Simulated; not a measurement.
# Sn3GeO8: the band gap up the ladder of functionals

One table from this session's results is given with a row withheld; the runs are named, their logs left out.

Code: an electronic-structure code. PAW datasets, plane waves. Spin-unpolarised throughout. Whether this structure exists isn't addressed.

### The cell

The cell was relaxed beforehand with r2SCAN.

It is orthorhombic, Cmmm (No. 65); a = 6.592 Å, b = 6.621 Å, c = 6.244 Å in the conventional setting, 11.36 Å³ an atom. Near Sn stand 6 O at 2.02–2.08 Å; near Sn stand 6 O at 2.05–2.07 Å; near O stand 3 Sn at 2.02–2.05 Å; near O stand 1 Ge at 1.92 Å and 2 Sn at 2.07–2.08 Å; near Ge stand 6 O at 1.92 Å.

Structure file:

```cif
data_structure
_symmetry_space_group_name_H-M 'P 1'
_symmetry_Int_Tables_number 1
_cell_length_a 4.6716
_cell_length_b 4.6716
_cell_length_c 6.2445
_cell_angle_alpha 90.000
_cell_angle_beta 90.000
_cell_angle_gamma 90.248
_cell_volume 136.28
loop_
_atom_site_label
_atom_site_type_symbol
_atom_site_fract_x
_atom_site_fract_y
_atom_site_fract_z
_atom_site_occupancy
Sn1 Sn 0.50000 0.50000 0.00000 1
Sn2 Sn 0.00000 0.00000 0.74329 1
O1 O 0.19287 0.19287 0.00000 1
O2 O 0.80713 0.80713 0.00000 1
O3 O 0.68787 0.31213 0.73361 1
O4 O 0.31213 0.68787 0.73361 1
Ge1 Ge 0.50000 0.50000 0.50000 1
Sn3 Sn 0.00000 0.00000 0.25671 1
O5 O 0.20866 0.20866 0.50000 1
O6 O 0.79134 0.79134 0.50000 1
O7 O 0.68787 0.31213 0.26639 1
O8 O 0.31213 0.68787 0.26639 1
```

Set-up of the first run:

File input.yaml:

```yaml
crystal:
  lattice:
    - [3.2962051482, -3.310481284, 0.0]
    - [3.2962051482, 3.310481284, 0.0]
    - [0.0, 0.0, 6.2444748255]
  atoms:
    - { symbol: Sn, position: [0.5, 0.5, 0.0] }
    - { symbol: Sn, position: [0.0, 0.0, 0.7432851453] }
    - { symbol: O, position: [0.19286625, 0.19286625, 0.0] }
    - { symbol: O, position: [0.80713375, 0.80713375, 0.0] }
    - { symbol: O, position: [0.6878681663, 0.3121318337, 0.7336134841] }
    - { symbol: O, position: [0.3121318337, 0.6878681663, 0.7336134841] }
    - { symbol: Ge, position: [0.5, 0.5, 0.5] }
    - { symbol: Sn, position: [0.0, 0.0, 0.2567148547] }
    - { symbol: O, position: [0.2086631206, 0.2086631206, 0.5] }
    - { symbol: O, position: [0.7913368794, 0.7913368794, 0.5] }
    - { symbol: O, position: [0.6878681663, 0.3121318337, 0.2663865159] }
    - { symbol: O, position: [0.3121318337, 0.6878681663, 0.2663865159] }
kpoints:
  mp_grid: { grid: [6, 6, 4] }
  band_path:
    path:
      - [[0.0, 0.0, 0.0], [-0.5, 0.5, 5.292050173207e-35], [-0.4978484467375, 0.5021515532625, 5.360654439372e-35]]
      - [[0.4978484467375, 0.4978484467375, 1.58743582808e-34], [0.0, 0.0, 0.0], [2.52945210987e-51, -1.118075710955e-51, 0.5], [0.4978484467375, 0.4978484467375, 0.5]]
      - [[-0.4978484467375, 0.5021515532625, 0.5], [-0.5, 0.5, 0.5], [-0.5, 0.5, 5.292050173207e-35]]
      - [[0.0, 0.0, 0.0], [-2.610202060146e-17, 0.5, 1.061750636008e-34], [-2.610202060146e-17, 0.5, 0.5], [2.52945210987e-51, -1.118075710955e-51, 0.5], [-0.5, 0.5, 0.5]]
    npoints: 10
hamiltonian:
  xc: pbe
scf:
  occupations: { method: fermi_dirac, width: 0.02 }
  n_extra_bands: 7
output:
  forces: true
  stress: true
  eigenvalues: true
  write_density: true
  write_potential: true
  elf: true
  volumetric_format: npy
```

Steps of the session up to this table: Band structure with PBE; r2SCAN; HSE06; Single point with PBE+SOC; PBE0.

One table of the session follows, with a row left open; its other results are not shown here.

```
  level  gap (eV)
    PBE      1.07
 r2SCAN      1.74
  HSE06      2.85
PBE+SOC      1.08
   PBE0         ?
```

Estimate the missing values for PBE0.

As computed: gap (eV): 3.57. In the column «gap (eV)» it is the highest.

Meshes: PBE 6×6×4, r2SCAN 6×6×4, HSE06 4×4×2, PBE+SOC 6×6×4, PBE0 4×4×2

In words: PBE gives the least gap, 1.07 eV, and PBE0 the largest, 3.57 eV. PBE reaches 38 % of the HSE06 value, and r2SCAN 61 %. PBE0 lies 0.72 eV above HSE06, which differs from it by screening the long-range exchange.

Caveats from the session: Warnings in the runs' records: stress scf threshold loose, stress exchange threshold loose.

Time and hardware: 5 timed runs behind this (inputs of 12 atoms) took 23 s to 2.1 min of wall time each (median 39 s), on one NVIDIA H100 GPU, with 2 threads of AMD EPYC 7R13 (Zen 3). For example: r2SCAN single point, 23 s; PBE band structure, 32 s; PBE0 single point, 2 min; HSE06 single point, 2.1 min. Each time covers all that its run computed. The hosts were shared, and the program was a development build.
